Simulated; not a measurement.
# C2H5NSi: atomisation energy

How much energy holds C2H5NSi together? Aim: an atomisation energy, for C2H5NSi, run from a script. SMILES: [SiH3]N1C=C1.

Program: an electronic-structure code, driven from Python. Level of theory: B3LYP/6-31G. These are calculated values, not measurements.

## 1. The system

Bond lengths: Si1–N2 1.671 Å, N2–C3 1.333 Å, N2–C4 1.352 Å, C3–C4 1.296 Å, Si1–H5 1.434 Å, Si1–H6 1.547 Å, Si1–H7 1.487 Å, C3–H8 1.153 Å, C4–H9 1.020 Å. Angles (14 of 15 angles, heavy atoms first): Si1–N2–C3 132.4°, Si1–N2–C4 128.8°, C3–N2–C4 57.8°, N2–C3–C4 61.9°, N2–C4–C3 60.4°, N2–Si1–H5 112.6°, N2–Si1–H6 107.8°, N2–Si1–H7 109.4°, N2–C3–H8 124.7°, C4–C3–H8 119.8°, N2–C4–H9 131.7°, C3–C4–H9 130.4°, H5–Si1–H6 110.1°, H5–Si1–H7 109.9°.

The script holds or builds the structure itself.

## 2. The code

Input file c2h5nsi.py:

```python
from collections import Counter

import dft as az


def single_point(molecule, charge=0, unpaired=0):
    calc = (
        molecule.calculation()
        .basis(gaussian="6-31G")
        .functional("b3lyp")
    )
    if charge:
        calc = calc.charge(charge)
    if unpaired:
        calc = calc.spin("collinear", total=unpaired)
    report = calc.run(threads=1).report
    if report["published_state_doubts"]:
        print("  doubts:", report["published_state_doubts"])
    return report["free_energy_ev"]

geometry_ang = [
    ("Si", (0.0095, 0.669, -1.0156)),
    ("N", (-0.6841, -0.032, 0.3335)),
    ("C", (-0.2453, -0.2103, 1.579)),
    ("C", (-0.4715, -1.261, 0.854)),
    ("H", (1.3968, 0.3349, -1.1583)),
    ("H", (-0.157, 2.202, -0.89)),
    ("H", (-0.7391, 0.2498, -2.2295)),
    ("H", (0.8268, 0.0188, 1.9368)),
    ("H", (0.1524, -2.0175, 0.5731)),
]
c2h5nsi = az.Crystal.molecule()
for symbol, xyz in geometry_ang:
    c2h5nsi = c2h5nsi.atom(symbol, xyz)

unpaired = {"Si": 2, "N": 3, "C": 2, "H": 1}
counts = Counter(site.symbol for site in c2h5nsi.cartesian_sites)
atom_energy = {s: single_point(az.Crystal.molecule().atom(s, (0, 0, 0)), 0, unpaired[s]) for s in counts}
whole = single_point(c2h5nsi, 0, 0)
for s, e in atom_energy.items():
    print(f"{s:2s} x{counts[s]}  {e:14.5f} eV")
print(f"C2H5NSi: {whole:.5f} eV")
split = sum(counts[s] * e for s, e in atom_energy.items()) - whole
print(f"atomisation energy (no zero-point term): {96.485332 * split:.1f} kJ/mol, {split / sum(counts.values()):.3f} eV an atom")
```

## 3. The run

Run with:

```
> python c2h5nsi.py
```

The log of the run:

```text
Si x1     -7874.12858 eV
N  x1     -1485.27569 eV
C  x2     -1029.77851 eV
H  x5       -13.61312 eV
C2H5NSi: -11514.19612 eV
atomisation energy (no zero-point term): 2621.4 kJ/mol, 3.019 eV an atom
```

Run time: 1.5 s. Hardware: 1 thread of Intel Xeon 6975P-C (Granite Rapids), shared host; peak memory 0.18 GiB.

## 4. The engine's runs

The 5 runs, in the order started:

```
run   system  unpaired or total moment  energy (eV)  <S²>  SCF cycles  CPU time (s)
  1       Si                         2   -7874.1286  2.00          24          0.15
  2        N                         3   -1485.2757  3.75          11          0.05
  3        C                         2   -1029.7785  2.00           9          0.05
  4        H                         1     -13.6131  0.75           8          0.03
  5  C2H5NSi                   not set  -11514.1961  0.00          19          0.88
```

Totals carry meaning only in balanced differences at one level of theory.

## 5. Outcome

```
                         quantity          value
atomisation energy, no zero point  2621.4 kJ/mol
                    runs compared              5
```

What this shows: Zero-point motion and spin-orbit terms of the atoms are left out, and both would lower it. 2621.4 kJ/mol from the electronic energies, without the zero-point term. What to keep in mind:
- The geometry is a force-field or estimated start, not a minimum of this method, and the basis set is short of its limit. All parts are taken at fixed geometry, without zero-point energy.
- b3lyp holds the VWN-RPA fit, as in Gaussian; the form of ORCA and Turbomole is b3lyp5.
